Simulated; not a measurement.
# A bilayer of two SnO₂ sheets of the 1H type, the upper one turned by 180 degrees about the normal: two sheets slid over each other, part 3 of 3

A grid of calculations on a bilayer of two SnO₂ sheets of the 1H type, the upper one turned by 180 degrees about the normal (6 atoms in the cell), to see where the energy is lowest and how it rises around there.

DFT PBE+D3(BJ), scalar-relativistic, plane waves, PAW. The steps go on from the part before.

**15. Grid point (2/6, 1/6) of the map's two axes**

File input.yaml:

```yaml
crystal:
  lattice:
    - [3.0899079648, 0.0, 0.0]
    - [-1.5449539824, 2.6759387929, 0.0]
    - [0.0, 0.0, 22.4214614144]
  atoms:
    - { symbol: Sn, position: [0.0, 0.0, 0.2555798634] }
    - { symbol: O, position: [0.3333333333, 0.6666666667, 0.3103571873] }
    - { symbol: O, position: [0.3333333333, 0.6666666667, 0.2007005662] }
    - { symbol: Sn, position: [1.0, 1.5, 0.4886809853] }
    - { symbol: O, position: [0.6666666667, 0.8333333333, 0.5435582467] }
    - { symbol: O, position: [0.6666666667, 0.8333333333, 0.4339072442] }
basis:
  ecutwfc: 420
kpoints:
  mp_grid: { grid: [9, 9, 1] }
hamiltonian:
  xc: pbe
  pseudopotentials: { kind: paw, paw: { folder: soft_1 } }
  dispersion: d3bj
scf:
  occupations: { method: gaussian, width: 0.05 }
output:
  forces: true
  eigenvalues: true
relax:
  adjacent_minimum: "off"
  f_tol: 0.003
  max_steps: 20
  constraints: [{ site: 2 }, { sites: [0, 1, 3, 4, 5], fix: xy }]
efield:
  axis: 3
  dipole_correction: true
  ramp_width: 0.04
```

Launch:

```console
$ dft run input.yaml --threads 1 --pin off --max-ram 3072MiB --backend cpu --events-out ev --progress --plain --runs-dir out
```

Output, shortened:

```text
[...]
relax step   4: F+E_penalty+E_count = -14315.17208846 eV  Δ(F+E_penalty+E_count) = -3.347e-9 eV  max|allowed force component| = 1.743e-3 eV/Å  Δτ_max = 0.0000 Å  (4 SCF iters, accepted)
SCF converged after 4 iterations
Free energy (F): -14315.172088 eV
[...]
E sigma→0 (E₀):  -14315.172088 eV
Fermi energy:    -1.109140 eV
Dipole field:    D = -0.000031 V/Å  (p = -0.000032 e·Å, saw-weighted, corrected)
[...]
  atoms:
    - { symbol: Sn, position: [0.0, 0.0, 0.2555753743718454] }
    - { symbol: O, position: [0.3333333333, 0.6666666666500001, 0.3103568699461503] }
    - { symbol: O, position: [0.3333333333, 0.6666666666500001, 0.2007005662] }
    - { symbol: Sn, position: [1.0, 1.4999999999999998, 0.4911303491582679] }
    - { symbol: O, position: [0.6666666666999999, 0.8333333333499999, 0.5460076005099297] }
    - { symbol: O, position: [0.6666666666999999, 0.8333333333499999, 0.43635276915902466] }
```

Run time: 18 s. Hardware: 1 thread of AMD EPYC 9R45 (Zen 5), shared host; peak memory 0.51 GiB.

The relaxation lowered the energy by 0.001 eV over 4 steps; the largest move was 0.05 Å.

Read from this run: gap on the mesh 0.40 eV (a mesh can miss band crossings, so it may be none).

**16. Point (1/6, 4/6) of the map's two axes**

Edit input.yaml of step 15 so:

```diff
@@ -9,5 +9,5 @@
     - { symbol: O, position: [0.3333333333, 0.6666666667, 0.2007005662] }
-    - { symbol: Sn, position: [1.0, 1.5, 0.4886809853] }
-    - { symbol: O, position: [0.6666666667, 0.8333333333, 0.5435582467] }
-    - { symbol: O, position: [0.6666666667, 0.8333333333, 0.4339072442] }
+    - { symbol: Sn, position: [0.8333333333, 2.0, 0.4886809853] }
+    - { symbol: O, position: [0.5, 1.3333333333, 0.5435582467] }
+    - { symbol: O, position: [0.5, 1.3333333333, 0.4339072442] }
 basis:
```

Launch:

```console
$ dft run input.yaml --threads 1 --pin off --max-ram 3072MiB --backend cpu --events-out ev --progress --plain --runs-dir out
```

Output, shortened:

```text
[...]
relax step   4: F+E_penalty+E_count = -14315.19014233 eV  Δ(F+E_penalty+E_count) = -9.863e-6 eV  max|allowed force component| = 1.327e-3 eV/Å  Δτ_max = 0.0080 Å  (9 SCF iters, accepted)
SCF converged after 9 iterations
Free energy (F): -14315.190142 eV
[...]
E sigma→0 (E₀):  -14315.190142 eV
Fermi energy:    -1.139328 eV
Dipole field:    D = 0.000047 V/Å  (p = 0.000048 e·Å, saw-weighted, corrected)
[...]
  atoms:
    - { symbol: Sn, position: [0.0, 0.0, 0.25557039852222596] }
    - { symbol: O, position: [0.3333333332999999, 0.6666666667, 0.31032182062787744] }
    - { symbol: O, position: [0.3333333332999999, 0.6666666667, 0.20070056620000004] }
    - { symbol: Sn, position: [0.8333333333, 2.0, 0.4824042458713018] }
    - { symbol: O, position: [0.5, 1.3333333333, 0.5372706833494053] }
    - { symbol: O, position: [0.5, 1.3333333333, 0.4276490703870048] }
```

It took 32 s on 1 thread of AMD EPYC 9R45 (Zen 5), shared host; peak memory 0.57 GiB.

The relaxation lowered the energy by 0.003 eV over 4 steps; the largest move was 0.14 Å.

Read from this run: gap on the mesh 0.41 eV (a mesh can miss band crossings, so it may be none).

**17. The map**

10 points were computed, 26 more follow by symmetry. Energies in mJ/m², from the lowest computed point:

```csv
"slide of the upper layer along the second cell vector, from O6 above O2 ↓, slide of the upper layer along the first cell vector, from O6 above O2 →",0/6,1/6,2/6,3/6,4/6,5/6
5/6,108,85,46,46,85,108
4/6,71,46,28,46,71,81
3/6,38,46,46,38,31,31
2/6,71,85,71,31,0,31
1/6,108,108,81,31,31,81
0/6,120,108,71,38,71,108
```

On the same grid, layer distance (Å):

| slide of the upper layer along the second cell vector, from O6 above O2 ↓, slide of the upper layer along the first cell vector, from O6 above O2 → | 0/6 | 1/6 | 2/6 | 3/6 | 4/6 | 5/6 |
| --- | --- | --- | --- | --- | --- | --- |
| 5/6 | 2.98 | 2.84 | 2.63 | 2.63 | 2.84 | 2.98 |
| 4/6 | 2.77 | 2.63 | 2.54 | 2.63 | 2.77 | 2.83 |
| 3/6 | 2.60 | 2.63 | 2.63 | 2.60 | 2.59 | 2.59 |
| 2/6 | 2.77 | 2.84 | 2.77 | 2.59 | 2.46 | 2.59 |
| 1/6 | 2.98 | 2.98 | 2.83 | 2.59 | 2.59 | 2.83 |
| 0/6 | 3.05 | 2.98 | 2.77 | 2.60 | 2.77 | 2.98 |

On the same grid, band gap on the k-mesh (eV):

```csv
"slide of the upper layer along the second cell vector, from O6 above O2 ↓, slide of the upper layer along the first cell vector, from O6 above O2 →",0/6,1/6,2/6,3/6,4/6,5/6
5/6,0.403,0.401,0.406,0.406,0.401,0.403
4/6,0.396,0.406,0.481,0.406,0.396,0.397
3/6,0.362,0.406,0.406,0.362,0.373,0.373
2/6,0.396,0.401,0.396,0.373,0.450,0.373
1/6,0.403,0.403,0.397,0.373,0.373,0.397
0/6,0.409,0.403,0.396,0.362,0.396,0.403
```

Energy (mJ/m²) at eleven even steps along the easiest path on the interpolated surface, from (4/6, 2/6) of the map's two axes: 0, 3, 13, 24, 32, 38, 40, 39, 35, 30, 28.

**18. Summary of results**

This closing draws on all 3 parts.

```
                                                                                                        quantity                                                                                                              value
                                                                                                    lowest point                                                                                   (4/6, 2/6) of the map's two axes
                                                                                          highest computed point                                                       (0/6, 0/6) of the map's two axes, 120 mJ/m² above the lowest
                                                                       lowest point against the two layers apart                                                                                                          -0.166 eV
                                                                                              layer distance (Å)     2.46 at (4/6, 2/6) of the map's two axes to 3.05 at (0/6, 0/6) of the map's two axes; 2.46 at the lowest point
                                                                                     band gap on the k-mesh (eV)  0.362 at (0/6, 3/6) of the map's two axes to 0.481 at (2/6, 4/6) of the map's two axes; 0.450 at the lowest point
                                                                                             time for all points                                                                                   4.5 min on 1 thread, shared host
step 6, run with symmetry.detect false, occupations.method fermi_dirac, occupations.width 0.025 (against step 5)                                                                                                       0.0 meV/atom
                                                              step 13, run with ecutwfc 450 eV (against step 12)                                                                                                      -1.6 meV/atom
```

**Reading.** The lowest computed point is at (4/6, 2/6) of the map's two axes. There is a further well near (2/6, 4/6) of the map's two axes (28 mJ/m² above the lowest at that grid point). The highest computed point, (0/6, 0/6) of the map's two axes, lies 120 mJ/m² above the lowest. On the interpolated surface the easiest way out of the lowest well to the well at (2/6, 4/6) of the map's two axes passes a barrier of about 40 mJ/m².

The gaps are Kohn-Sham values of a semilocal functional, not quasiparticle or optical gaps. Such gaps usually fall short of the measured ones.
